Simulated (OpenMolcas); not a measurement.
# CH5BeN (SMILES [CH3][Be][NH2]): CCSD[T]/ANO-L-MB

What is the energy change on altering one bond length of CH5BeN at CCSD[T]/ANO-L-MB? 

Program for the calculation: OpenMolcas 26.06.

7 further runs of the same task are left out: 7 set aside as unsound or not needed.

## (1) Starting point

The species is CH5BeN (8 atoms), meant as a singlet with charge 0. As SMILES, `[CH3][Be][NH2]`. Geometry: a GFN2-xTB relaxation, a rough one for these elements and not checked as a minimum.

Bond lengths: Be1–C2 1.728 Å, Be1–N6 1.510 Å, C2–H3 1.089 Å, C2–H4 1.089 Å, C2–H5 1.089 Å, N6–H7 1.007 Å, N6–H8 1.007 Å. Angles: C2–Be1–N6 179.0°, Be1–C2–H3 114.0°, Be1–C2–H4 114.1°, Be1–C2–H5 113.3°, Be1–N6–H7 127.2°, Be1–N6–H8 127.3°, H3–C2–H4 104.9°, H3–C2–H5 104.9°, H4–C2–H5 104.7°, H7–N6–H8 105.5°.

## (2) The energy at CCSD[T]/ANO-L-MB

Contents of mol.xyz:

```xyz
8

Be     0.010610    -0.009070    -0.310080
C     -0.001530    -0.017480     1.418010
H      0.076390     0.971210     1.866650
H      0.807740    -0.592530     1.864870
H     -0.910090    -0.444960     1.840100
N      0.006290     0.020430    -1.820140
H      0.806980     0.031590    -2.431050
H     -0.796400     0.040810    -2.428360
```

Contents of calc.input:

```
>>> EXPORT MOLCAS_PRINT=2

&gateway
 coord=mol.xyz
 basis=ANO-L-MB
 group=NoSym

&seward

&scf
 prorbitals=1 2

&rasscf
 fileorb=$Project.ScfOrb
 spin=1
 nactel=0 0 0
 inactive=11
 ras2=0
 outorbitals=Canonical
 orblisting=Nothing

&motra
 jobiph
 frozen=2

&ccsdt
 cct
 triples=1
 iterations=50
 extrapolation=5 4
```

The run is started by

```
$ export MOLCAS_MEM=1860
$ pymolcas calc.input > calc.log
```

What it wrote:

```text
--- Start Module: gateway ---
[...]
--- Stop Module: gateway /rc=_RC_ALL_IS_WELL_ ---
[...]
      Basis functions           20
[...]
       Convergence after   9 Iterations
[...]
::    Total SCF energy                               -109.7664947716
[...]
      Total spin, S                                     0.0000000000
[...]
      Number of active orbitals                  0
[...]
      Spin quantum number                      0.0
[...]
      Active orbitals                            0
[...]
      Number of CSFs                             1
[...]
      Number of root(s) required                 1
[...]
      Convergence after  4 iterations
[...]
      Natural orbitals and occupation numbers for root  1
      ************************************************************************************************************************
      *                                                    Final results                                                     *
      ************************************************************************************************************************
[...]
::    RASSCF root number  1 Total energy:   -109.76649477
[...]
      Total electronic charge=   22.000000
      Total            charge=   -0.000000
[...]
      Dipole Moment (debye):
      Origin of the operator (angstrom)=    0.0037    0.0000   -0.2633
                   X=  1.5459E-02               Y= -1.1038E-02               Z= -1.4860E+00           Total=  1.4861E+00
      Quadrupole Moment (debye*angstrom):
[...]
--- Start Module: motra ---
[...]
      *** WARNING: Default frozen orbitals is overwritten by user input.
      *** Default values:   3
[...]
--- Stop Module: motra /rc=_RC_ALL_IS_WELL_ ---
--- Start Module: ccsdt ---
[...]
      Convergence after                    13  Iterations
      Total energy (diff) :    -109.91529375      -0.00000008
[...]
       CCSD     =      -109.9152937494678
[...]
--- Stop Module: ccsdt /rc=_RC_ALL_IS_WELL_ ---
[...]
```

Wall time 2.5 s (1 thread of Arm Neoverse V2, shared host); peak memory 0.37 GiB.

## (3) The distorted shape at the same level

Contents of mol.xyz:

```xyz
8

Be    -0.189568    -0.011860    -0.157348
C     -0.201708    -0.020270     1.570742
H     -0.123788     0.968420     2.019382
H      0.607562    -0.595320     2.017602
H     -1.110268    -0.447750     1.992832
N     -0.193888     0.017640    -1.667408
H      0.806980     0.031590    -2.431050
H     -0.996578     0.038020    -2.275628
```

Contents of calc.input:

```
>>> EXPORT MOLCAS_PRINT=2

&GATEWAY
 Coord=mol.xyz
 Basis=ANO-L-MB
 Group=NoSym

&SEWARD

&SCF
 PrOrbitals=1 2

&RASSCF
 FileOrb=$Project.ScfOrb
 Spin=1
 Nactel=0 0 0
 Inactive=11
 Ras2=0
 OutOrbitals=Canonical
 OrbListing=Nothing

&MOTRA
 JobIph
 Frozen=2

&CCSDT
 CCT
 Triples=1
 Iterations=50
 Extrapolation=5 4
```

The run is started by

```
$ export MOLCAS_MEM=1860
$ pymolcas calc.input > calc.log
```

What it wrote:

```text
--- Start Module: gateway ---
[...]
--- Stop Module: gateway /rc=_RC_ALL_IS_WELL_ ---
[...]
      Basis functions           20
[...]
       Convergence after  10 Iterations
[...]
::    Total SCF energy                               -109.7450481925
[...]
      Total spin, S                                     0.0000000000
[...]
      Number of active orbitals                  0
[...]
      Spin quantum number                      0.0
[...]
      Active orbitals                            0
[...]
      Number of CSFs                             1
[...]
      Number of root(s) required                 1
[...]
      Convergence after  4 iterations
[...]
      Natural orbitals and occupation numbers for root  1
      ************************************************************************************************************************
      *                                                    Final results                                                     *
      ************************************************************************************************************************
[...]
::    RASSCF root number  1 Total energy:   -109.74504819
[...]
      Total electronic charge=   22.000000
      Total            charge=   -0.000000
[...]
      Dipole Moment (debye):
      Origin of the operator (angstrom)=   -0.1914   -0.0027   -0.1145
                   X=  1.1404E-01               Y= -6.6252E-03               Z= -1.7062E+00           Total=  1.7100E+00
      Quadrupole Moment (debye*angstrom):
[...]
--- Start Module: motra ---
[...]
      *** WARNING: Default frozen orbitals is overwritten by user input.
      *** Default values:   3
[...]
--- Stop Module: motra /rc=_RC_ALL_IS_WELL_ ---
--- Start Module: ccsdt ---
[...]
      Convergence after                    13  Iterations
      Total energy (diff) :    -109.90707906      -0.00000010
[...]
       CCSD     =      -109.9070790646625
[...]
--- Stop Module: ccsdt /rc=_RC_ALL_IS_WELL_ ---
[...]
```

It took 2.5 s on 1 thread of Arm Neoverse V2, shared host; peak memory 0.37 GiB.

## (4) What came out

Level: CCSD[T]/ANO-L-MB, 2 core orbitals frozen.

| quantity | value |
| --- | --- |
| first shape: total energy | -109.91783 Eh |
| first shape: dipole moment (mean-field density) | 1.49 D |
| first shape: HOMO energy (Hartree–Fock orbitals) | -12.04 eV |
| first shape: LUMO energy (Hartree–Fock orbitals) | 3.59 eV |
| first shape: HOMO–LUMO gap (Hartree–Fock orbitals) | 15.63 eV |
| first shape: correlation energy (2 core orbitals frozen) | -151.3 mEh |
| distorted shape: total energy | -109.91003 Eh |
| distorted shape: dipole moment (mean-field density) | 1.71 D |
| distorted shape: HOMO energy (Hartree–Fock orbitals) | -11.72 eV |
| distorted shape: LUMO energy (Hartree–Fock orbitals) | 3.51 eV |
| distorted shape: HOMO–LUMO gap (Hartree–Fock orbitals) | 15.24 eV |
| distorted shape: correlation energy (2 core orbitals frozen) | -165.0 mEh |
| energy change with the N6–H7 bond stretched from 1.007 to 1.259 Å | 0.212 eV |

What this shows: With the N6–H7 bond stretched from 1.007 to 1.259 Å the energy rises by 0.21 eV (20.5 kJ/mol). The first shape isn't relaxed at this level, so the change isn't measured from a minimum. The minimal basis adds a large error of its own.
